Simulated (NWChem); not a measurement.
|  | SMILES | formula | geometry optimised at |
|---|---|---|---|
| A | F[Si]1([SiH2]N=C1)F | CH3F2NSi2 | PBE0/def2-SVP |
| B | I/C=C\I | C2H2I2 | PBE0/def2-SVP |
| C | O=CC[SiH2]Cl | C2H5ClOSi | PBE0/def2-SVP |
| D | [SH][HfH]([SH])[SH] | HfH4S3 | PBE0/def2-SVP |

**Question.** Rank by dipole moment, lowest first, as NWChem gives it at PBE0/def2-SVP; def2 core potentials past Kr. Flexible species stand in one conformer each, which need not be the lowest.

**Answer.** A (0.76 D), B (1.07 D), D (1.61 D), C (2.36 D)
